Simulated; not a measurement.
# YIr2Si2: the cost of one run

Computed with an electronic-structure code (DFT PBE, scalar-relativistic, plane waves, PAW, unless a step's input says otherwise).

The COD entry's cell or inner coordinates are ideal or old and differ from later refinements, so a difference from it is no clean test against experiment.

**1. Starting point**

The structure is tetragonal, space group I4/mmm (No. 139). The conventional cell has a = 4.079 Å, b = 4.079 Å, c = 9.984 Å, α = 90.00°, β = 90.00°, γ = 90.00°. Y (site symmetry 4/mmm) is surrounded by 8 Si at 3.13 Å and 8 Ir at 3.22 Å. Si (site symmetry 4mm) is surrounded by 4 Ir at 2.41 Å and 1 Si at 2.43 Å and 4 Y at 3.13 Å. Ir (site symmetry -4m2) is surrounded by 4 Si at 2.41 Å.

Structure file:

```cif
data_structure
_symmetry_space_group_name_H-M 'I4/mmm'
_symmetry_Int_Tables_number 139
_cell_length_a 4.0791
_cell_length_b 4.0791
_cell_length_c 9.9835
_cell_angle_alpha 90.000
_cell_angle_beta 90.000
_cell_angle_gamma 90.000
_cell_volume 166.12
loop_
_atom_site_label
_atom_site_type_symbol
_atom_site_symmetry_multiplicity
_atom_site_Wyckoff_symbol
_atom_site_fract_x
_atom_site_fract_y
_atom_site_fract_z
_atom_site_occupancy
Y1 Y 2 a 0.00000 0.00000 0.00000 1
Si1 Si 4 e 0.00000 0.00000 0.37851 1
Ir1 Ir 4 d 0.00000 0.50000 0.25000 1
```

This cell comes from an earlier session at PBE: 16.612 Å³/atom at 0.00 GPa, on a 14×14×14 mesh.

**2. Antiferromagnetic, in the cell as typed**

input.yaml

```yaml
crystal:
  lattice:
    - [-2.0395501183, 2.0395501183, 4.991763123]
    - [2.0395501183, -2.0395501183, 4.991763123]
    - [2.0395501183, 2.0395501183, -4.991763123]
  atoms:
    - { symbol: "Y", position: [0.0, 0.0, 0.0] }
    - { symbol: Si, position: [0.378513967, 0.378513967, 0.0] }
    - { symbol: Si, position: [0.621486033, 0.621486033, 0.0] }
    - { symbol: Ir, position: [0.75, 0.25, 0.5], spin: 1.0 }
    - { symbol: Ir, position: [0.25, 0.75, 0.5], spin: -1.0 }
basis:
  ecutwfc: 420
  ecutrho_ratio: 4
kpoints:
  mp_grid: { grid: [14, 14, 14] }
hamiltonian:
  xc: pbe
scf:
  occupations: { method: gaussian, width: 0.05 }
  lower_state_search: "off"
output:
  forces: true
  stress: true
  eigenvalues: true
  populations: true
magnetization:
  spin_polarized: true
```

The run is started by

```sh
> dft run input.yaml --threads 4 --pin off --max-ram 10240MiB --backend cpu --events-out ev --progress --plain --runs-dir out
```

**Question.** How long does this run take on 4 threads of Intel Xeon at 2.50GHz (Skylake/Cascade Lake), shared host, and how much memory does it need?

About 2.4 min, with a peak of 1.2 GiB.
